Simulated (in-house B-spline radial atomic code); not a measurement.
# Og⁴⁺: excited configurations, part 2 of 2

Wanted: excitation energies of Og⁴⁺ as differences of total energies (ΔSCF).

Calculated with an in-house B-spline radial atomic code; scalar-relativistic (X2C) M06-2X, spin-polarised. Wanted: excitation energies of Og⁴⁺ as differences of total energies (ΔSCF). The steps go on from the part before.

**6. [Xe] 4f14 5d9 5f14 6s2 6p6 6d10 7s2 7p2 8s1**

Settings of the run:

```ini
Z = 118
electrons = 114.0
configuration = [Xe] 4f14 5d9 5f14 6s2 6p6 6d10 7s2 7p2 8s1
hamiltonian = x2c
method = m062x
spin_polarised = True
nucleus = fermi
rms_radius = 6.1351936736526005
mass_number = 295
atomic_mass = 295.216178
speed_of_light = 137.035999084
exact_exchange = averaged over the configuration
```

Results of the run:

```text
{
  "status": "converged",
  "warnings": ["states collapsed into the nucleus by a negative tau potential were left out of the aufbau"],
  "scf [iteration, energy, orbital gradient]": [
    [1, -54311.105946, 0.482],
    [2, -54311.1518033, 0.00423],
    [3, -54311.1519887, 0.00343],
    [4, -54311.1520248, 0.00299],
    [5, -54311.1520603, 0.00295],
    [6, -54311.1520915, 0.00304],
    [7, -54311.1521142, 0.00261],
    [8, -54311.1521676, 0.00223],
    [9, -54311.151958, 0.00673],
    [10, -54311.1270021, 0.0412],
    [11, -54311.1522375, 0.00519],
    [12, -54311.1522497, 0.00602],
    [13, -54311.1521849, 0.0101],
    [14, -54311.1499843, 0.0106],
    [15, -54311.1512949, 0.0126],
    [16, -54311.1510194, 0.0167],
    [17, -54311.1521154, 0.00285],
    [18, -54311.1521369, 0.00426],
    [19, -54311.1516029, 0.00666],
    [20, -54311.1518562, 0.00698],
    [21, -54311.1518261, 0.00715],
    [22, -54311.1520864, 0.00374],
    [23, -54311.1520908, 0.00307],
    [24, -54311.1521241, 0.00242],
    [25, -54311.1521458, 0.00387],
    [26, -54311.1521185, 0.00279],
    [27, -54311.151928, 0.00617],
    [28, -54311.1518873, 0.00611],
    [29, -54311.1521381, 0.00254],
    [30, -54311.1522075, 0.00361],
    [31, -54311.1515253, 0.00871],
    [32, -54311.152191, 0.00347],
    [33, -54311.1522425, 0.00434],
    [34, -54311.1522612, 0.00419],
    [35, -54311.1522417, 0.00414],
    [36, -54311.1522759, 0.00809],
    [37, -54311.1522576, 0.00715],
    [38, -54311.1523155, 0.0083],
    [39, -54311.1523622, 0.00545],
    [40, -54311.1523827, 0.00562],
    [41, -54311.1523904, 0.00527],
    [42, -54311.1523821, 0.00785],
    [43, -54311.1506716, 0.0259],
    [44, -54311.1523936, 0.00465],
    [45, -54311.1523817, 0.00436],
    "... 17 more rows left out ..."
  ],
  "energy [hartree]": {"total": -54311.1524641, "kinetic": 82809.0733258, "nuclear": -155129.148734, "coulomb": 18812.6561588, "exact_exchange": -421.247681397, "xc": -382.485533108},
  "orbitals [hartree, bohr; first row names the columns]": [
    ["name", "occ", "eps", "<r>"],
    ["1s up", 1.0, -8156.7803, 0.0077193],
    ["1s down", 1.0, -8156.7751, 0.0077193],
    ["2s up", 1.0, -1710.6548, 0.035732],
    ["2s down", 1.0, -1710.6365, 0.035732],
    ["2p up", 3.0, -1259.0896, 0.037362],
    ["2p down", 3.0, -1259.0663, 0.037362],
    ["3s up", 1.0, -468.5131, 0.096674],
    ["3s down", 1.0, -468.49561, 0.096674],
    ["3p up", 3.0, -348.63559, 0.10707],
    ["3p down", 3.0, -348.61732, 0.10707],
    ["3d up", 5.0, -273.68481, 0.10132],
    ["3d down", 5.0, -273.66235, 0.10133],
    ["4s up", 1.0, -140.66663, 0.20794],
    ["4s down", 1.0, -140.63464, 0.20794],
    ["4p up", 3.0, -101.66227, 0.23574],
    ["4p down", 3.0, -101.63045, 0.23575],
    ["4d up", 5.0, -73.612125, 0.24672],
    ["4d down", 5.0, -73.574244, 0.24687],
    ["5s up", 1.0, -41.121431, 0.40663],
    ["5s down", 1.0, -41.042718, 0.40649],
    ["5p up", 3.0, -27.653278, 0.47261],
    ["5p down", 3.0, -27.539697, 0.4727],
    ["4f up", 7.0, -50.294891, 0.23303],
    ["4f down", 7.0, -50.272028, 0.233],
    ["5d up", 5.0, -17.206888, 0.5341],
    ["5d down", 4.0, -17.153418, 0.53592],
    ["5f up", 7.0, -8.1974266, 0.60572],
    ["5f down", 7.0, -8.1281009, 0.60695],
    ["6s up", 1.0, -10.69468, 0.79818],
    ["6s down", 1.0, -10.660121, 0.79862],
    ["6p up", 3.0, -6.549801, 0.97566],
    ["6p down", 3.0, -6.5141338, 0.97472],
    ["6d up", 5.0, -3.3106796, 1.2493],
    ["6d down", 5.0, -3.2670591, 1.24],
    ["7s up", 1.0, -2.8620303, 1.669],
    ["7s down", 1.0, -2.7360994, 1.6678],
    ["7p up", 2.0, -1.8305655, 2.1444],
    ["8s up", 1.0, -1.1216029, 3.3692]
  ],
  "sum_r [bohr^k]": {"-1": 1451.503, "1": 57.56151, "2": 67.07122},
  "energy_minus_base [hartree]": 15.3694375
}
```

Run time: 4 s. Hardware: 1 thread, shared host.

**7. Run with [Rn] 5f14 6d9 7s2 7p2 7f1**

Settings: those of step 6 with these lines changed.

```diff
@@ -2,3 +2,3 @@
 electrons = 114.0
-configuration = [Xe] 4f14 5d9 5f14 6s2 6p6 6d10 7s2 7p2 8s1
+configuration = [Rn] 5f14 6d9 7s2 7p2 7f1
 hamiltonian = x2c
```

Results of the run:

```text
{
  "status": "converged",
  "warnings": ["restarted with heavier damping", "states collapsed into the nucleus by a negative tau potential were left out of the aufbau"],
  "scf [iteration, energy, orbital gradient]": [
    [1, -54324.0870418, 0.482],
    [2, -54324.1403878, 0.0159],
    [3, -54324.1477177, 0.00844],
    [4, -54324.1494219, 0.00356],
    [5, -54324.1497951, 0.00378],
    [6, -54324.1500162, 0.00355],
    [7, -54324.1501889, 0.00318],
    [8, -54324.1503285, 0.00282],
    [9, -54324.1504427, 0.0028],
    [10, -54324.1505365, 0.00285],
    [11, -54324.1506139, 0.0029],
    [12, -54324.1506781, 0.00295],
    [13, -54324.1507313, 0.00299],
    [14, -54324.1507758, 0.00303],
    [15, -54324.1508131, 0.00307],
    [16, -54324.1508446, 0.00311],
    [17, -54324.150954, 0.00299],
    [18, -54324.1510152, 0.00224],
    [19, -54324.1510275, 0.00335],
    [20, -54324.1492543, 0.0101],
    [21, -54324.1502925, 0.00592],
    [22, -54324.1502464, 0.00584],
    [23, -54324.1508292, 0.00607],
    [24, -54324.1510125, 0.00351],
    [25, -54324.1510695, 0.00479],
    [26, -54324.1510916, 0.0052],
    [27, -54324.1509817, 0.00375],
    [28, -54324.0455475, 0.131],
    [29, -54324.1509029, 0.00532],
    [30, -54324.1508858, 0.0044],
    [31, -54324.1510866, 0.00462],
    [32, -54324.1511313, 0.00467],
    [33, -54324.1510436, 0.00513],
    [34, -54324.1508307, 0.0076],
    [35, -54324.1505866, 0.0106],
    [36, -54324.1505666, 0.00968],
    [37, -54324.1509632, 0.00557],
    [38, -54324.1509743, 0.0058],
    [39, -54324.1498352, 0.0123],
    [40, -54324.1508455, 0.00825],
    [41, -54324.1506628, 0.0108],
    [42, -54324.1464964, 0.0299],
    [43, -54324.1489987, 0.02],
    [44, -54324.1311485, 0.0721],
    [45, -54324.1401448, 0.0475],
    "... 39 more rows left out ..."
  ],
  "energy [hartree]": {"total": -54324.1513299, "kinetic": 82819.9661158, "nuclear": -155190.98542, "coulomb": 18852.0184682, "exact_exchange": -422.334038908, "xc": -382.816455259},
  "orbitals [hartree, bohr; first row names the columns]": [
    ["name", "occ", "eps", "<r>"],
    ["1s up", 1.0, -8156.2332, 0.0077193],
    ["1s down", 1.0, -8156.2295, 0.0077193],
    ["2s up", 1.0, -1710.0916, 0.035733],
    ["2s down", 1.0, -1710.0874, 0.035733],
    ["2p up", 3.0, -1258.5271, 0.037362],
    ["2p down", 3.0, -1258.5209, 0.037363],
    ["3s up", 1.0, -468.00321, 0.096678],
    ["3s down", 1.0, -467.99841, 0.096678],
    ["3p up", 3.0, -348.13136, 0.10708],
    ["3p down", 3.0, -348.12581, 0.10708],
    ["3d up", 5.0, -273.173, 0.10133],
    ["3d down", 5.0, -273.16825, 0.10133],
    ["4s up", 1.0, -140.19184, 0.20797],
    ["4s down", 1.0, -140.18415, 0.20797],
    ["4p up", 3.0, -101.19682, 0.23579],
    ["4p down", 3.0, -101.18847, 0.23579],
    ["4d up", 5.0, -73.149367, 0.24679],
    ["4d down", 5.0, -73.141809, 0.2468],
    ["5s up", 1.0, -40.711842, 0.40708],
    ["5s down", 1.0, -40.700846, 0.40709],
    ["5p up", 3.0, -27.280648, 0.47371],
    ["5p down", 3.0, -27.266759, 0.47374],
    ["4f up", 7.0, -49.832456, 0.23313],
    ["4f down", 7.0, -49.827705, 0.23313],
    ["5d up", 5.0, -16.876523, 0.53663],
    ["5d down", 5.0, -16.861672, 0.53693],
    ["6s up", 1.0, -10.547438, 0.80474],
    ["6s down", 1.0, -10.522955, 0.80493],
    ["6p up", 3.0, -6.4891525, 0.98645],
    ["6p down", 3.0, -6.4480212, 0.98364],
    ["5f up", 7.0, -7.9201212, 0.61251],
    ["5f down", 7.0, -7.9062715, 0.61222],
    ["6d up", 5.0, -3.3246727, 1.2689],
    ["6d down", 4.0, -3.2805726, 1.2541],
    ["7s up", 1.0, -2.9199098, 1.6873],
    ["7s down", 1.0, -2.7606442, 1.6832],
    ["7p up", 2.0, -1.8917601, 2.1072],
    ["7f up", 1.0, -0.65158977, 5.0884]
  ],
  "sum_r [bohr^k]": {"-1": 1452.019, "1": 58.87442, "2": 81.75053},
  "energy_minus_base [hartree]": 2.37057166
}
```

Run time: 7.6 s. Hardware: 1 thread, shared host.

**8. Run with [Rn] 5f14 6d10 6f1 7s2 7p1**

Settings: those of step 7 with these lines changed.

```diff
@@ -2,3 +2,3 @@
 electrons = 114.0
-configuration = [Rn] 5f14 6d9 7s2 7p2 7f1
+configuration = [Rn] 5f14 6d10 6f1 7s2 7p1
 hamiltonian = x2c
```

Results of the run:

```text
{
  "status": "converged",
  "warnings": ["restarted with heavier damping", "states collapsed into the nucleus by a negative tau potential were left out of the aufbau"],
  "scf [iteration, energy, orbital gradient]": [
    [1, -54325.7956674, 0.482],
    [2, -54325.8420553, 0.00504],
    [3, -54325.8422554, 0.00371],
    [4, -54325.842344, 0.00344],
    [5, -54325.842387, 0.00323],
    [6, -54325.8424104, 0.00305],
    [7, -54325.842425, 0.0029],
    [8, -54325.8424355, 0.00275],
    [9, -54325.8424439, 0.0028],
    [10, -54325.842451, 0.00285],
    [11, -54325.8424575, 0.0029],
    [12, -54325.8424636, 0.00295],
    [13, -54325.8424695, 0.00299],
    [14, -54325.8424752, 0.00303],
    [15, -54325.8424809, 0.00307],
    [16, -54325.8424867, 0.00311],
    [17, -54325.8425133, 0.00299],
    [18, -54325.8425485, 0.00227],
    [19, -54325.8425791, 0.00338],
    [20, -54325.8144968, 0.0502],
    [21, -54325.8425835, 0.00268],
    [22, -54325.8425511, 0.00288],
    [23, -54325.8425362, 0.0026],
    [24, -54325.8424382, 0.0123],
    [25, -54325.8425192, 0.00346],
    [26, -54325.8425306, 0.00235],
    [27, -54325.8425264, 0.0026],
    [28, -54325.8422283, 0.0147],
    [29, -54325.842466, 0.00739],
    [30, -54325.8425423, 0.00233],
    [31, -54325.8419242, 0.00747],
    [32, -54325.8423325, 0.0075],
    [33, -54325.8423705, 0.00645],
    [34, -54325.8424892, 0.00309],
    [35, -54325.8388384, 0.0234],
    [36, -54325.8425374, 0.00234],
    [37, -54325.842543, 0.00226],
    [38, -54325.8425378, 0.00229],
    [39, -54325.8424833, 0.00326],
    [40, -54325.8425613, 0.00328],
    [41, -54325.8425453, 0.00246],
    [42, -54325.8401251, 0.0138],
    [43, -54325.8425256, 0.00233],
    [44, -54325.8394532, 0.0285],
    [45, -54325.8423018, 0.00934],
    "... 35 more rows left out ..."
  ],
  "energy [hartree]": {"total": -54325.8428613, "kinetic": 82820.3828356, "nuclear": -155238.965991, "coulomb": 18898.5661714, "exact_exchange": -422.768073743, "xc": -383.057803665},
  "orbitals [hartree, bohr; first row names the columns]": [
    ["name", "occ", "eps", "<r>"],
    ["1s up", 1.0, -8155.8183, 0.0077193],
    ["1s down", 1.0, -8155.8168, 0.0077193],
    ["2s up", 1.0, -1709.6636, 0.035733],
    ["2s down", 1.0, -1709.6631, 0.035733],
    ["2p up", 3.0, -1258.0981, 0.037362],
    ["2p down", 3.0, -1258.0971, 0.037362],
    ["3s up", 1.0, -467.5747, 0.096678],
    ["3s down", 1.0, -467.57315, 0.096678],
    ["3p up", 3.0, -347.70301, 0.10708],
    ["3p down", 3.0, -347.70104, 0.10708],
    ["3d up", 5.0, -272.74449, 0.10133],
    ["3d down", 5.0, -272.74308, 0.10133],
    ["4s up", 1.0, -139.76501, 0.20797],
    ["4s down", 1.0, -139.76321, 0.20797],
    ["4p up", 3.0, -100.77055, 0.23579],
    ["4p down", 3.0, -100.76845, 0.23579],
    ["4d up", 5.0, -72.724088, 0.2468],
    ["4d down", 5.0, -72.72276, 0.2468],
    ["5s up", 1.0, -40.288508, 0.40712],
    ["5s down", 1.0, -40.285604, 0.40713],
    ["5p up", 3.0, -26.858965, 0.47379],
    ["5p down", 3.0, -26.855768, 0.47381],
    ["4f up", 7.0, -49.408092, 0.23314],
    ["4f down", 7.0, -49.406496, 0.23314],
    ["5d up", 5.0, -16.45759, 0.53676],
    ["5d down", 5.0, -16.455311, 0.53677],
    ["6s up", 1.0, -10.13229, 0.80574],
    ["6s down", 1.0, -10.126735, 0.80566],
    ["6p up", 3.0, -6.0861113, 0.99006],
    ["6p down", 3.0, -6.0762421, 0.98843],
    ["5f up", 7.0, -7.5047678, 0.61297],
    ["5f down", 7.0, -7.5022752, 0.61301],
    ["6d up", 5.0, -2.960894, 1.2871],
    ["6d down", 5.0, -2.9334493, 1.2774],
    ["6f up", 1.0, -0.98974704, 2.2954],
    ["7s up", 1.0, -2.581239, 1.7217],
    ["7s down", 1.0, -2.5068998, 1.7221],
    ["7p up", 1.0, -1.6555215, 2.2351]
  ],
  "sum_r [bohr^k]": {"-1": 1452.424, "1": 55.67313, "2": 58.22665},
  "energy_minus_base [hartree]": 0.679040212
}
```

Run time: 9.2 s. Hardware: 1 thread, shared host.

**9. All configurations in order**

The summary covers parts 1 to 2.

| net move | configuration | 2|M_S|+1 | energy above the reference (eV) | largest <r> (bohr) |
| --- | --- | --- | --- | --- |
| 7p → 6f | [Rn] 5f14 6d10 6f1 7s2 7p1 | 3 | 18.478 | 2.30 |
| 6d → 7f | [Rn] 5f14 6d9 7s2 7p2 7f1 | 5 | 64.507 | 5.09 |
| 6p → 6f | [Xe] 4f14 5d10 5f14 6s2 6p5 6d10 6f1 7s2 7p2 | 5 | 137.25 | 2.17 |
| 5f → 8p | [Rn] 5f13 6d10 7s2 7p2 8p1 | 5 | 181.95 | 4.23 |
| 5d → 8s | [Xe] 4f14 5d9 5f14 6s2 6p6 6d10 7s2 7p2 8s1 | 5 | 418.22 | 3.37 |
| 5d → 8d | [Xe] 4f14 5d9 5f14 6s2 6p6 6d10 7s2 7p2 8d1 | 5 | 431.84 | 5.38 |

The lowest of them is 7p → 6f at 18.478 eV and the highest 5d → 8d at 431.84 eV. 4 of them lie more than 60 % above minus the reference's highest level (45.541 eV), in the range where a state can decay by emitting an electron. Two partly filled shells share a symmetry and can mix in the average, which may lower the energy, for: 5f → 8p. The reference has 2|M_S|+1 = 3; 5 of the configurations differ from it in spin. These are spherical averages at the typed spins, not spectroscopic levels.

Members of this set that are not shown: 6 did not converge.
